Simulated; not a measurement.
**ClGeH3O2: vertical spin-state energies in Python**

The task is vertical spin-state energies, for ClGeH3O2. SMILES: [OH][GeH]([OH])[Cl].

Program: an electronic-structure code through its Python package. Level of theory: PBE/def2-SVPD. These are calculated values, not measurements.

### 1 The structure

Bond lengths: O1–Ge2 1.747 Å, Ge2–O3 1.760 Å, Ge2–Cl4 2.108 Å, O1–H5 1.045 Å, Ge2–H6 1.554 Å, O3–H7 0.986 Å. Angles: O1–Ge2–O3 107.7°, O1–Ge2–Cl4 110.5°, O1–Ge2–H6 109.7°, O3–Ge2–Cl4 107.8°, O3–Ge2–H6 110.0°, Cl4–Ge2–H6 111.1°, Ge2–O1–H5 104.8°, Ge2–O3–H7 108.4°.

No structure file is read: the coordinates are typed or built in the script.

### 2 Script

Contents of clgeh3o2.py:

```python
"""Vertical spin-state energies of ClGeH3O2."""

import dft as az

GEOMETRY = """
O    -0.11660    1.31380   -0.72130
Ge   -0.10680   -0.08900    0.31910
O     1.52440   -0.75090    0.30810
Cl   -1.40760   -1.57130   -0.42630
H    -1.09340    1.68010   -0.66720
H    -0.50120    0.32610    1.76340
H     1.76230   -0.97680   -0.62150
"""


def main() -> None:
    geometry = az.Crystal.molecule()
    for line in GEOMETRY.strip().splitlines():
        symbol, *xyz = line.split()
        geometry = geometry.atom(symbol, [float(v) for v in xyz])

    calculation = (
        geometry.calculation()
        .basis(gaussian="def2-SVPD")
        .functional("PBE")
    )
    found = {}
    for unpaired in [0, 2]:
        summary = calculation.spin("collinear", total=unpaired).run(threads=1, pin="off").report
        s = unpaired / 2
        found[unpaired] = summary["free_energy_ev"]
        print(f"2S+1 = {unpaired + 1}: E = {found[unpaired]:.5f} eV, <S^2> = {abs(summary['mean_field']['state']['spin_squared']):.3f} (pure state {s * (s + 1):.2f})")
    lowest = min(found, key=found.get)
    for unpaired, e in found.items():
        print(f"multiplicity {unpaired + 1}: {23.060548 * (e - found[lowest]):.1f} kcal/mol above the lowest")


if __name__ == "__main__":
    main()
```

### 3 Running it

Command:

```sh
python clgeh3o2.py
```

What it wrote:

```text
2S+1 = 1: E = -73154.53755 eV, <S^2> = 0.000 (pure state 0.00)
2S+1 = 3: E = -73148.37664 eV, <S^2> = 2.003 (pure state 2.00)
multiplicity 1: 0.0 kcal/mol above the lowest
multiplicity 3: 142.1 kcal/mol above the lowest
```

It took 57 s on 1 thread of Arm Neoverse V1, shared host; peak memory 0.43 GiB.

### 4 The engine's runs

The 2 runs, in the order started:

| run | 2S+1 | energy from run 1 (eV) | <S²> | SCF cycles | CPU time (s) |
| --- | --- | --- | --- | --- | --- |
| 1 | 1 | 0.0000 | 0.00 | 17 | 7.5 |
| 2 | 3 | 6.1609 | 2.00 | 121 | 49 |

### 5 Results

| quantity | value |
| --- | --- |
| runs compared | 2 |
| lowest | run 1 (2S+1 = 1) |
| next above it by | 6.161 eV |

In order: multiplicity 1 (+0.00 eV) and multiplicity 3 (+6.16 eV), all at the one geometry. The geometry is a force-field or estimated start, not a minimum of this method, and the basis set is short of its limit. All parts are taken at fixed geometry, without zero-point energy.
